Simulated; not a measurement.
# LiRh: a trial structure relaxed, part 2 of 2

Aim: relax LiRh from this start, CuPt (L1_1) type (R-3m, No. 166), and see where it ends.

DFT r2SCAN, scalar-relativistic, plane waves, PAW.

### 4 Changing settings: occupations.method fermi_dirac, occupations.width 0.025, mixing.algorithm broyden, mixing.beta 0.05

The input, input.yaml:

```yaml
crystal:
  lattice:
    - [1.3210480339, 0.762707438, 4.3284002637]
    - [-1.3210480339, 0.762707438, 4.3284002637]
    - [0.0, -1.525414876, 4.3284002637]
  atoms:
    - { symbol: Li, position: [0.0, 0.0, 0.0] }
    - { symbol: Rh, position: [0.5, 0.5, 0.5] }
basis:
  ecutwfc: 500
kpoints:
  mp_grid: { grid: [24, 24, 24] }
hamiltonian:
  xc: r2scan
scf:
  occupations: { method: fermi_dirac, width: 0.025 }
  mixing: { algorithm: broyden, beta: 0.05 }
output:
  forces: true
  eigenvalues: true
  stress: true
```

The run is started by

```bash
> dft run input.yaml --threads 1 --pin off --max-ram 2560MiB --backend cpu --events-out ev --progress --plain --runs-dir out
```

What it wrote, cut to the lines that bear on the results:

```text
Warning: RAYON_NUM_THREADS=1 ignored (pool sized by the plan → 1); use --threads N
[...]
Pseudopotentials: kind: paw
Pseudopotential: Li, paw, valence charge 3, recommended cutoff 500 eV (meta_gga), Li.paw
Pseudopotential: Rh, paw, valence charge 17, recommended cutoff 500 eV (meta_gga), Rh.paw
Functional definition: r2SCAN
[...]
Crystal: 2 atoms, lattice volume = 26.167 Å³
Basis set: ecut = 500 eV, 663 PW (Γ), FFT grids on a1−a3, a2−a3, a3, exchange–correlation on 80×80×144 points (64 copies of the dense FFT grid, shifted against one another)
Bands: 14, of which v1, the nominal top of the filled ones, is band 10 counted from 1 (9 counted from 0)
Symmetry: 12 space group operations
Space group: R-3m (ITA 166), of the structure as read, at distance tolerance 3.0e-5 Å
k-points: 1313 of 13824
[...]
SCF converged after 12 iterations
Stability not checked: this state was not tested for a lower state beside it, because the mixer in use, unlike msr1, does not test its closes by its own steps (another_mixer; see scf.mixing.algorithm and scf.lower_state_search)
Free energy (F): -6620.743216 eV
[...]
E sigma→0 (E₀):  -6620.741307 eV
Entropy (-TS):   -0.003818 eV (-1.909 meV/atom)
Fermi energy:    12.417634 eV
[...]
--- Forces (eV/Å), atoms counted from 1 ---
  atom   1  Li     0.00000000    -0.00000000    -0.00000000
  atom   2  Rh    -0.00000000     0.00000000     0.00000000
[...]
--- Stress (GPa, compression-positive) ---
       -0.046081       0.000000       0.000000
        0.000000      -0.046081       0.000000
        0.000000      -0.000000       0.020712
  P = ⅓ Tr σ = -0.0238 GPa (-0.238 kbar)
--- Band table (eV; the first three rows and the last of 1313) ---
  k-point 0: bands = ["-67.8217", "-34.7029", "-34.6238", "-34.6238", "-34.4294", "6.2499", "8.6204", "10.3012", "10.3012", "12.7052", "12.7052", "13.2162", "20.7046", "30.5045"]
[...]
```

Run time: 78 s. Hardware: 1 thread of Arm Neoverse V1, shared host; peak memory 0.82 GiB.

```csv
run,ending,energy change,pressure (GPa),gap (eV),force (eV/Å),cycles,time
step 3,converged,0,0.0,0.00,0.00,-,5.3 min
variant,converged,0.0 meV/atom (σ→0),0.0,0.00,0.00,12,78 s
```

Changing the smearing and mixing hardly moves the energy: 0.0 meV/atom.

### 5 Results

This closing draws on all 2 parts. Changes of volume or cell count from the first structure of part 1.

Formation energies count from the elements, computed with the same settings in runs not shown here.

| quantity | value |
| --- | --- |
| cell (conventional) | a = 2.642 Å, b = 2.642 Å, c = 12.985 Å, α = 90.00°, β = 90.00°, γ = 120.00° |
| space group | R-3m (No. 166) |
| volume | 13.08 Å³/atom |
| gap on the mesh | none (metal) |
| formation energy from the elements | -0.167 eV/atom |

In words: The space group stayed R-3m, and from the first guess the volume went from 12.99 to 13.08 Å³/atom. With -0.17 eV/atom it lies under the elements, which doesn't yet make it stable against other compounds of them.
